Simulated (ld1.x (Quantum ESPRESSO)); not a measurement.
# An RRKJ potential for Eu, from input to tests

Task: generate the file, and judge it by its errors in other configurations, its logarithmic derivatives, its ghosts and its cutoff.

The numbers are computed with ld1.x (Quantum ESPRESSO) 7.5 (PBE, scalar-relativistic, spin-unpolarised reference atom).

## Step 1: The atom and the settings

Typed settings, in words:

```json
{"element": "europium (Eu, Z = 63)", "type": "norm-conserving RRKJ (Kleinman–Bylander form)", "frozen core": "[Kr] 4d10", "valence charge": "17", "reference configuration": "4f7 5s2 5p6 5d0 6s2 6p0", "partial waves": "5p (bound): rc 2.65 bohr; 5d (bound, empty): rc 2.90 bohr; 4f (bound): rc 1.10 bohr; 5s (bound): rc 1.25 bohr", "occupied shells without a wave": "6s", "local potential": "the s channel", "core correction": "Bessel-smoothed model core, default radius (core density twice the valence density)"}
```

The outer shells as boxes (Hund's rule for the drawing; the calculation is spin-unpolarised):

```
[Kr] core
4d [↑↓][↑↓][↑↓][↑↓][↑↓]
4f [↑ ][↑ ][↑ ][↑ ][↑ ][↑ ][↑ ]
5s [↑↓]
5p [↑↓][↑↓][↑↓]
5d [  ][  ][  ][  ][  ]
6s [↑↓]
6p [  ][  ][  ]
```

The nodes and maxima of the atom's own shells, from an earlier all-electron run, set the scale for the radii.

All-electron outer shells of the reference configuration (PBE, scalar-relativistic, ld1.x):

```tsv
shell	level (eV)	outermost node (bohr)	outermost maximum (bohr)
4p	-258.32	0.30	0.55
4d	-134.83	0.27	0.57
5s	-44.66	0.67	1.23
5p	-23.77	0.72	1.41
6s	-3.62	1.67	3.60
4f	-2.72	–	0.60
5d	-1.56	0.82	2.16
6p	-1.20	2.02	4.93
```

## Step 2: Generating the potential

Input file Eu.in:

```
 &input
   title='Eu', zed=63., rel=1, dft='PBE', iswitch=3,
   config='[Xe] 4f7 5d0 6s2 6p0',
   nld=4, rlderiv=3.15, eminld=-5.0, emaxld=5.0, deld=0.02
 /
 &inputp
   pseudotype=2, tm=.false., rho0=0.001, lloc=0,
   nlcc=.true., new_core_ps=.true.,
   file_pseudopw='Eu.UPF', file_wfcaegen='ae.wfc', file_wfcncgen='nc.wfc', file_beta='beta', file_chi='chi'
 /
4
5P  2  1   6.00   0.00  2.65  2.65  0.0
5D  3  2   0.00   0.00  2.90  2.90  0.0
4F  4  3   7.00   0.00  1.10  1.10  0.0
5S  1  0   2.00   0.00  1.25  1.25  0.0
 &test
   configts(1)='4f7 5s2 5p6 5d0 6s2 6p0'
 /
```

Command:

```sh
$ ld1.x < Eu.in > Eu.out
```

The output, Eu.out (without the banner and most projector matrices):

```text
     Program LD1 v.7.5
     --------------------------- All-electron run ----------------------------

     Eu
     scalar relativistic calculation

     atomic number is 63.00
     dft =PBE   lsd =0 sic =0 latt =0  beta=0.20 tr2=1.0E-14
     Exchange-correlation= PBE
                           (   1   4   3   4   0   0   0)
     mesh =1261 r(mesh) = 100.16965 a.u. xmin = -7.00 dx = 0.01250
     1 Ry =  13.60569312 eV, c = 137.03599908

     n l     nl                  e(Ry)          e(Ha)          e(eV)
     1 0     1S 1( 2.00)     -3555.2366     -1777.6183    -48371.4578
     2 0     2S 1( 2.00)      -583.8115      -291.9057     -7943.1601
     2 1     2P 1( 6.00)      -520.1192      -260.0596     -7076.5819
     3 0     3S 1( 2.00)      -128.4701       -64.2351     -1747.9252
     3 1     3P 1( 6.00)      -108.6520       -54.3260     -1478.2859
     4 0     4S 1( 2.00)       -25.5039       -12.7520      -346.9986
     4 1     4P 1( 6.00)       -18.9862        -9.4931      -258.3200
     3 2     3D 1(10.00)       -82.1721       -41.0860     -1118.0082
     5 0     5S 1( 2.00)        -3.2828        -1.6414       -44.6643
     5 1     5P 1( 6.00)        -1.7473        -0.8736       -23.7732
     4 2     4D 1(10.00)        -9.9095        -4.9548      -134.8257
     4 3     4F 1( 7.00)        -0.1997        -0.0998        -2.7164
     5 2     5D 1( 0.00)        -0.1144        -0.0572        -1.5568
     6 0     6S 1( 2.00)        -0.2663        -0.1331        -3.6227
     6 1     6P 1( 0.00)        -0.0879        -0.0440        -1.1962

     final scf error:  7.6E-16 reached in  30 iterations

     Etot =  -21688.134433 Ry,  -10844.067217 Ha, -295082.101508 eV

     Ekin =   23237.148930 Ry,   11618.574465 Ha,  316157.517392 eV
     Encl =  -52865.583343 Ry,  -26432.791672 Ha, -719272.903739 eV
     Eh   =    8424.299131 Ry,    4212.149565 Ha,  114618.428746 eV
     Exc  =    -483.999150 Ry,    -241.999575 Ha,   -6585.143907 eV

     normalization and overlap integrals

     s(1S/1S) =  1.000000  <r> =   0.0223  <r2> =    0.0007  r(max) =   0.0142
     s(2S/2S) =  1.000000  <r> =   0.0951  <r2> =    0.0107  r(max) =   0.0806
     s(2P/2P) =  1.000000  <r> =   0.0839  <r2> =    0.0086  r(max) =   0.0652
     s(3S/3S) =  1.000000  <r> =   0.2495  <r2> =    0.0711  r(max) =   0.2275
     s(3P/3P) =  1.000000  <r> =   0.2480  <r2> =    0.0713  r(max) =   0.2247
     s(4S/4S) =  1.000000  <r> =   0.5660  <r2> =    0.3615  r(max) =   0.5256
     s(4P/4P) =  1.000000  <r> =   0.5994  <r2> =    0.4086  r(max) =   0.5526
     s(3D/3D) =  1.000000  <r> =   0.2259  <r2> =    0.0600  r(max) =   0.1839
     s(5S/5S) =  1.000000  <r> =   1.3808  <r2> =    2.1470  r(max) =   1.2298
     s(5P/5P) =  1.000000  <r> =   1.6302  <r2> =    3.0277  r(max) =   1.4111
     s(4D/4D) =  1.000000  <r> =   0.6541  <r2> =    0.4967  r(max) =   0.5737
     s(4F/4F) =  1.000000  <r> =   0.9778  <r2> =    1.3493  r(max) =   0.5956
     s(5D/5D) =  1.000000  <r> =   3.3753  <r2> =   14.4915  r(max) =   2.1584
     s(6S/6S) =  1.000000  <r> =   4.2666  <r2> =   20.7166  r(max) =   3.6034
     s(6P/6P) =  1.000000  <r> =   6.0331  <r2> =   41.9713  r(max) =   4.9252

     ------------------------ End of All-electron run ------------------------

     --------------------- Generating NC pseudopotential ---------------------

      Generating local pot.: lloc=0, matching radius rcloc =   1.2500

      Computing core charge for nlcc:

       r > 0.87 : true rho core
      Core charge pseudized with two Bessel functions
      Integrated core pseudo-charge :  27.55

      Wfc   5P  rcut= 2.669  Estimated cut-off energy=       25.93 Ry
      This function has    0 nodes for 0 < r <    2.669

      Wfc   5D  rcut= 2.877  Estimated cut-off energy=       27.97 Ry
      This function has    0 nodes for 0 < r <    2.877

      Wfc   4F  rcut= 1.113  Estimated cut-off energy=      238.61 Ry
      This function has    0 nodes for 0 < r <    1.113

     ------------------- End of pseudopotential generation -------------------

     [... the all-electron block is printed once more ...]


     Computing logarithmic derivative in   3.16020
     Computing logarithmic derivative in   3.16020
     Computing the partial wave expansion
       no projector for channel:   0
     R is outside the sphere for l=    1 j= 0.00
     R is outside the sphere for l=    2 j= 0.00
     R is outside the sphere for l=    3 j= 0.00

     ---------------------- Testing the pseudopotential ----------------------

     Eu
     scalar relativistic calculation

     atomic number is 63.00   valence charge is 17.00
     dft =PBE   lsd =0 sic =0 latt =0  beta=0.20 tr2=1.0E-14
     mesh =1261 r(mesh) = 100.16965 xmin = -7.00 dx = 0.01250

     n l     nl             e AE (Ry)        e PS (Ry)    De AE-PS (Ry)
     4 3     4F   1( 7.00)       -0.19965       -0.19964       -0.00001
     1 0     5S   1( 2.00)       -3.28277       -3.28281        0.00004
     2 1     5P   1( 6.00)       -1.74730       -1.74730       -0.00000
     3 2     5D   1( 0.00)       -0.11443       -0.11443        0.00000
     2 0     6S   1( 2.00)       -0.26626       -0.26878        0.00252
     3 1     6P   1( 0.00)       -0.08792       -0.08923        0.00132

     eps = 8.8E-15  iter = 16

     Etot =  -21688.134433 Ry,  -10844.067217 Ha, -295082.101508 eV
     Etotps =  -281.695461 Ry,    -140.847731 Ha,   -3832.662000 eV

     Ekin =     199.356230 Ry,      99.678115 Ha,    2712.379689 eV
     Encl =    -358.659203 Ry,    -179.329602 Ha,   -4879.807058 eV
     Ehrt =     175.288521 Ry,      87.644260 Ha,    2384.921823 eV
     Ecxc =    -122.917002 Ry,     -61.458501 Ha,   -1672.371007 eV
     (Ecc =     -91.056128 Ry,     -45.528064 Ha,   -1238.881731 eV)
     Epseu=    -174.764007 Ry,     -87.382003 Ha,   -2377.785447 eV

     ---------------------- End of pseudopotential test ----------------------
```

It took 1.8 s on 1 thread of Neoverse-V2, shared host. (Generation and the later configuration tests together.)

All-electron and pseudo partial waves u(r) = r·R(r), from the program's wave files:

```tsv
r (bohr)	5d AE	5d PS	4f AE	4f PS
0.145	0.1436	0.0011	0.1731	0.0195
0.290	-0.0437	0.0087	0.6313	0.2325
0.435	-0.2086	0.0278	0.9360	0.7184
0.580	-0.1989	0.0617	1.0258	1.1329
0.725	-0.0879	0.1105	0.9884	1.1643
0.870	0.0519	0.1720	0.8993	0.9632
1.015	0.1842	0.2417	0.7974	0.8010
1.160	0.2954	0.3139	0.6992	0.6992
1.305	0.3829	0.3829	0.6104	0.6104
1.450	0.4480	0.4435	0.5320	0.5320
1.595	0.4941	0.4922	0.4638	0.4638
1.740	0.5247	0.5276	0.4049	0.4049
1.885	0.5431	0.5497	0.3542	0.3542
2.030	0.5522	0.5602	0.3106	0.3106
2.175	0.5543	0.5614	0.2733	0.2733
2.320	0.5512	0.5562	0.2412	0.2412
2.465	0.5444	0.5471	0.2135	0.2135
2.610	0.5350	0.5359	0.1897	0.1897
2.755	0.5238	0.5239	0.1691	0.1691
2.900	0.5114	0.5114	0.1512	0.1512
3.045	0.4983	0.4983	0.1357	0.1357
3.190	0.4847	0.4847	0.1222	0.1222
3.335	0.4710	0.4710	0.1103	0.1103
3.480	0.4572	0.4572	0.0999	0.0999
3.625	0.4433	0.4433	0.0907	0.0907
3.770	0.4294	0.4294	0.0825	0.0825
```

## Step 3: Testing the new file in other configurations

Input file Eu.test.in:

```
 &input
   title='Eu', zed=63., rel=1, dft='PBE', iswitch=2,
   config='[Xe] 4f7 5d0 6s2 6p0'
 /
 &test
   file_pseudo='Eu.UPF', nconf=8,
   configts(1)='4f7 5s2 5p6 5d0 6s2 6p0',
   configts(2)='4f7 5s2 5p6 5d0 6s1 6p0',
   configts(3)='4f7 5s2 5p6 5d0 6s0 6p0',
   configts(4)='4f6 5s2 5p6 5d0 6s0 6p0',
   configts(5)='4f7 5s2 5p6 5d1 6s0 6p0',
   configts(6)='4f7 5s2 5p5 5d0 6s2 6p0',
   configts(7)='4f7 5s2 5p6 5d0 6s0 6p1',
   configts(8)='4f6 5s2 5p6 5d0 6s2 6p0'
 /
```

Command:

```sh
$ ld1.x < Eu.test.in > Eu.test.out
```

Eu.test.out, the pseudopotential blocks:

```text
     ---------------------- Testing the pseudopotential ----------------------

     Eu
     scalar relativistic calculation

     atomic number is 63.00   valence charge is 17.00
     dft =PBE   lsd =0 sic =0 latt =0  beta=0.20 tr2=1.0E-14
     mesh =1261 r(mesh) = 100.16965 xmin = -7.00 dx = 0.01250

     n l     nl             e AE (Ry)        e PS (Ry)    De AE-PS (Ry)
     4 3     4F   1( 7.00)       -0.19965       -0.19964       -0.00001
     1 0     5S   1( 2.00)       -3.28277       -3.28281        0.00004
     2 1     5P   1( 6.00)       -1.74730       -1.74730        0.00000
     3 2     5D   1( 0.00)       -0.11443       -0.11443        0.00000
     2 0     6S   1( 2.00)       -0.26626       -0.26878        0.00252
     3 1     6P   1( 0.00)       -0.08792       -0.08923        0.00132

     eps = 8.0E-15  iter = 18

     Etot =  -21688.134426 Ry,  -10844.067213 Ha, -295082.101416 eV
     Etotps =  -281.695464 Ry,    -140.847732 Ha,   -3832.662037 eV

     Ekin =     199.356225 Ry,      99.678113 Ha,    2712.379622 eV
     Encl =    -358.659207 Ry,    -179.329604 Ha,   -4879.807112 eV
     Ehrt =     175.288524 Ry,      87.644262 Ha,    2384.921859 eV
     Ecxc =    -122.917002 Ry,     -61.458501 Ha,   -1672.371008 eV
     (Ecc =     -91.056128 Ry,     -45.528064 Ha,   -1238.881731 eV)
     Epseu=    -174.764003 Ry,     -87.382002 Ha,   -2377.785398 eV

     ---------------------- End of pseudopotential test ----------------------

     ---------------------- Testing the pseudopotential ----------------------

     Eu
     [...]
     n l     nl             e AE (Ry)        e PS (Ry)    De AE-PS (Ry)
     4 3     4F   1( 7.00)       -0.65419       -0.66381        0.00962  !
     1 0     5S   1( 2.00)       -3.74202       -3.75139        0.00938  !
     2 1     5P   1( 6.00)       -2.20537       -2.21420        0.00883  !
     3 2     5D   1( 0.00)       -0.52385       -0.53769        0.01385  !
     2 0     6S   1( 1.00)       -0.62670       -0.65185        0.02515  !
     3 1     6P   1( 0.00)       -0.39243       -0.42038        0.02794  !

     eps = 8.7E-15  iter = 16

     Etot =  -21687.692061 Ry,  -10843.846031 Ha, -295076.082731 eV
     Etotps =  -281.239753 Ry,    -140.619877 Ha,   -3826.461778 eV
     dEtot_ae =       0.442365 Ry
     dEtot_ps =       0.455711 Ry,   Delta E=      -0.013345 Ry

     [...]
     ---------------------- End of pseudopotential test ----------------------

     ---------------------- Testing the pseudopotential ----------------------

     Eu
     [...]
     n l     nl             e AE (Ry)        e PS (Ry)    De AE-PS (Ry)
     4 3     4F   1( 7.00)       -1.18690       -1.20223        0.01533  !
     1 0     5S   1( 2.00)       -4.28010       -4.29443        0.01433  !
     2 1     5P   1( 6.00)       -2.73905       -2.75320        0.01415  !
     3 2     5D   1( 0.00)       -1.00115       -1.02669        0.02554  !
     2 0     6S   1( 0.00)       -1.02646       -1.07961        0.05315  !
     3 1     6P   1( 0.00)       -0.72712       -0.80255        0.07544  !

     eps = 2.7E-16  iter = 14

     Etot =  -21686.866256 Ry,  -10843.433128 Ha, -295064.847080 eV
     Etotps =  -280.376992 Ry,    -140.188496 Ha,   -3814.723310 eV
     dEtot_ae =       1.268170 Ry
     dEtot_ps =       1.318472 Ry,   Delta E=      -0.050302 Ry

     [...]
     ---------------------- End of pseudopotential test ----------------------

     ---------------------- Testing the pseudopotential ----------------------

     Eu
     [...]
     n l     nl             e AE (Ry)        e PS (Ry)    De AE-PS (Ry)
     4 3     4F   1( 6.00)       -2.43265       -2.45365        0.02100  !
     1 0     5S   1( 2.00)       -5.35666       -5.36005        0.00340
     2 1     5P   1( 6.00)       -3.74331       -3.75941        0.01610  !
     3 2     5D   1( 0.00)       -1.80639       -1.81429        0.00790  !
     2 0     6S   1( 0.00)       -1.63452       -1.69285        0.05833  !
     3 1     6P   1( 0.00)       -1.24859       -1.33815        0.08956  !

     eps = 9.0E-16  iter = 14

     Etot =  -21685.072764 Ry,  -10842.536382 Ha, -295040.445375 eV
     Etotps =  -278.568808 Ry,    -139.284404 Ha,   -3790.121721 eV
     dEtot_ae =       3.061663 Ry
     dEtot_ps =       3.126656 Ry,   Delta E=      -0.064993 Ry

     [...]
     ---------------------- End of pseudopotential test ----------------------

     ---------------------- Testing the pseudopotential ----------------------

     Eu
     [...]
     n l     nl             e AE (Ry)        e PS (Ry)    De AE-PS (Ry)
     4 3     4F   1( 7.00)       -0.52805       -0.55268        0.02462  !
     1 0     5S   1( 2.00)       -3.60834       -3.62734        0.01900  !
     2 1     5P   1( 6.00)       -2.07985       -2.09833        0.01848  !
     3 2     5D   1( 1.00)       -0.44008       -0.46374        0.02366  !
     2 0     6S   1( 0.00)       -0.56935       -0.60511        0.03576  !
     3 1     6P   1( 0.00)       -0.35124       -0.39012        0.03888  !

     eps = 8.4E-15  iter = 14

     Etot =  -21687.575657 Ry,  -10843.787828 Ha, -295074.498964 eV
     Etotps =  -281.111229 Ry,    -140.555614 Ha,   -3824.713109 eV
     dEtot_ae =       0.558770 Ry
     dEtot_ps =       0.584235 Ry,   Delta E=      -0.025466 Ry

     [...]
     ---------------------- End of pseudopotential test ----------------------

     ---------------------- Testing the pseudopotential ----------------------

     Eu
     [...]
     n l     nl             e AE (Ry)        e PS (Ry)    De AE-PS (Ry)
     4 3     4F   1( 7.00)       -1.00490       -1.00954        0.00464
     1 0     5S   1( 2.00)       -4.08041       -4.08574        0.00533  !
     2 1     5P   1( 5.00)       -2.51012       -2.51545        0.00533  !
     3 2     5D   1( 0.00)       -0.71453       -0.71662        0.00209
     2 0     6S   1( 2.00)       -0.73716       -0.74700        0.00984  !
     3 1     6P   1( 0.00)       -0.46400       -0.47739        0.01339  !

     eps = 6.4E-15  iter = 18

     Etot =  -21686.017989 Ry,  -10843.008994 Ha, -295053.305816 eV
     Etotps =  -279.574025 Ry,    -139.787012 Ha,   -3803.798385 eV
     dEtot_ae =       2.116438 Ry
     dEtot_ps =       2.121439 Ry,   Delta E=      -0.005002 Ry

     [...]
     ---------------------- End of pseudopotential test ----------------------

     ---------------------- Testing the pseudopotential ----------------------

     Eu
     [...]
     n l     nl             e AE (Ry)        e PS (Ry)    De AE-PS (Ry)
     4 3     4F   1( 7.00)       -0.74544       -0.74653        0.00109
     1 0     5S   1( 2.00)       -3.83637       -3.83763        0.00126
     2 1     5P   1( 6.00)       -2.29765       -2.29868        0.00103
     3 2     5D   1( 0.00)       -0.59438       -0.60178        0.00740  !
     2 0     6S   1( 0.00)       -0.67915       -0.69734        0.01819  !
     3 1     6P   1( 1.00)       -0.44195       -0.45808        0.01612  !

     eps = 3.3E-16  iter = 17

     Etot =  -21687.456187 Ry,  -10843.728094 Ha, -295072.873505 eV
     Etotps =  -281.004335 Ry,    -140.502167 Ha,   -3823.258746 eV
     dEtot_ae =       0.678239 Ry
     dEtot_ps =       0.691129 Ry,   Delta E=      -0.012890 Ry

     [...]
     ---------------------- End of pseudopotential test ----------------------

     ---------------------- Testing the pseudopotential ----------------------

     Eu
     [...]
     n l     nl             e AE (Ry)        e PS (Ry)    De AE-PS (Ry)
     4 3     4F   1( 6.00)       -1.24631       -1.25577        0.00946  !
     1 0     5S   1( 2.00)       -4.17566       -4.16933       -0.00632  !
     2 1     5P   1( 6.00)       -2.57560       -2.58085        0.00525  !
     3 2     5D   1( 0.00)       -0.73132       -0.72438       -0.00695  !
     2 0     6S   1( 2.00)       -0.74056       -0.75116        0.01060  !
     3 1     6P   1( 0.00)       -0.46603       -0.48082        0.01479  !

     eps = 5.5E-15  iter = 22

     Etot =  -21687.433824 Ry,  -10843.716912 Ha, -295072.569238 eV
     Etotps =  -280.992790 Ry,    -140.496395 Ha,   -3823.101668 eV
     dEtot_ae =       0.700602 Ry
     dEtot_ps =       0.702674 Ry,   Delta E=      -0.002072 Ry

     [...]
     ---------------------- End of pseudopotential test ----------------------
```

Energies count from the reference configuration 4f7 5s2 5p6 5d0 6s2 6p0; the error is all-electron less pseudo.

```tsv
valence configuration	charge	ΔE all-electron (eV)	error AE − PS (meV)
4f7 5s2 5p6 5d0 6s1 6p0	+1	6.019	-182
4f7 5s2 5p6 5d0 6s0 6p0	+2	17.254	-684
4f6 5s2 5p6 5d0 6s0 6p0	+3	41.656	-884
4f7 5s2 5p6 5d1 6s0 6p0	+1	7.602	-346
4f7 5s2 5p5 5d0 6s2 6p0	+1	28.796	-68
4f7 5s2 5p6 5d0 6s0 6p1	+1	9.228	-175
4f6 5s2 5p6 5d0 6s2 6p0	+1	9.532	-28
```

## Step 4: Does it scatter like the atom?

Taken from the files of the generation run. The phase is arctan(r·u′/u) with u = r·R, unwrapped, with energies in Ry. A pole is an energy at which the radial function vanishes at the test radius. The pseudo phase is shifted by a multiple of π to meet the all-electron one at the reference energy. Levels narrower than the energy grid can be missing from the poles. The last column is the largest difference on the grid between −1 and +1 Ry.

```tsv
channel	radius (bohr)	reference (Ry)	poles AE	poles PS	window around the reference with phases within 0.05 rad (Ry)	largest difference near zero (rad)
s	3.16	-3.28	-3.25, 1.96	-3.25, 1.89	below 3.9	0.040
p	3.16	-1.75	-1.64, 3.12	-1.64, 2.95	below 0.4	0.116
d	3.16	-0.11	0.54	0.54	below 2.2	0.002
f	3.16	-0.20	-0.17, 3.04	-0.17, 3.16	below 1.2	0.017
```

Phases (rad) along the scan:

```tsv
E (Ry)	p AE	p PS	s AE	s PS
-5.00	1.419	1.419	1.414	1.414
-4.48	1.409	1.409	1.401	1.401
-3.96	1.396	1.396	1.382	1.382
-3.44	1.378	1.378	1.299	1.299
-2.92	1.351	1.351	-1.749	-1.749
-2.40	1.296	1.295	-1.793	-1.793
-1.88	0.607	0.605	-1.838	-1.838
-1.36	-1.728	-1.728	-1.908	-1.909
-0.84	-1.831	-1.833	-2.052	-2.055
-0.32	-1.945	-1.950	-2.501	-2.518
0.20	-2.191	-2.213	-3.855	-3.890
0.72	-3.083	-3.199	-4.431	-4.444
1.24	-4.186	-4.241	-4.603	-4.612
1.76	-4.493	-4.518	-4.688	-4.696
2.28	-4.613	-4.631	-4.746	-4.755
2.80	-4.681	-4.697	-4.797	-4.809
3.32	-4.730	-4.746	-4.854	-4.874
3.84	-4.773	-4.793	-4.936	-4.979
4.36	-4.819	-4.847	-5.102	-5.245
4.88	-4.879	-4.927	-5.705	-6.459
```

## Step 5: Cutoff and ghost test in a Bessel basis

This step uses the generator's waves and projectors in a separate script. Basis: spherical Bessel functions vanishing at 20 bohr, q² up to the cutoff; potential fixed at the reference.

All-electron valence levels (Ry): 5p -1.7473, 6p -0.0879, 5d -0.1144, 4f -0.1996, 5s -3.2828, 6s -0.2663. The lowest levels of each channel (Ry) by cutoff; the last column sums, over occupied levels, occupation times the distance from the level at 400 Ry. A positive value at high cutoff is not a bound level.

```tsv
cutoff (Ry)	p #1	p #2	d #1	f #1	s #1	s #2	Σ f·Δε (mRy)
8	-1.5986	-0.0815	-0.0912	0.0921	-2.6568	-0.2071	4310.6
18	-1.7473	-0.0884	-0.1144	0.0921	-3.1823	-0.2564	2268.5
35	-1.7473	-0.0891	-0.1144	0.0921	-3.2479	-0.2657	2118.5
55	-1.7473	-0.0892	-0.1144	0.0921	-3.2756	-0.2680	2058.8
80	-1.7473	-0.0892	-0.1144	0.0921	-3.2813	-0.2687	2045.9
120	-1.7473	-0.0892	-0.1144	0.0757	-3.2826	-0.2687	1928.6
200	-1.7473	-0.0892	-0.1144	-0.1984	-3.2828	-0.2688	9.3
260	-1.7473	-0.0892	-0.1144	-0.1996	-3.2828	-0.2688	0.8
350	-1.7473	-0.0892	-0.1144	-0.1997	-3.2828	-0.2688	0.1
400	-1.7473	-0.0892	-0.1144	-0.1997	-3.2828	-0.2688	0.0
```

The sum stays within 10 mRy from 200 Ry and within 1 mRy from 260 Ry. The sum leaves out empty levels, which can need more. Ghost test: no level below the all-electron spectrum of its channel (p, d, f, s tested).

## Step 6: Summary of results

| quantity | value |
| --- | --- |
| cutoffs for 10 and 1 mRy, occupied levels | 200 Ry and 260 Ry |
| bound ghosts | none found |
| largest miss of a reference level | 34 meV (6s) |
| largest test error (AE − PS) | -884 meV, for 4f6 5s2 5p6 5d0 6s0 6p0 |
| largest phase difference near zero energy, channels read | 0.116 rad |

**Reading.** Already in the reference configuration the 6s level is off by 34 meV; it has no partial wave or projector of its own. By total energies transferability is poor: the largest error is 884 meV on 41.7 eV, for 4f6 5s2 5p6 5d0 6s0 6p0. The potential is very hard: the looser tolerance needs 200 Ry. The slowest occupied level is 4f: taken alone it needs 230 Ry to come within 1 mRy, against 100 Ry for 5s. No bound ghost shows below the valence levels. Near zero energy the largest phase difference among the channels read is 0.12 rad, in the p channel. All of this concerns the isolated atom, not yet a solid.
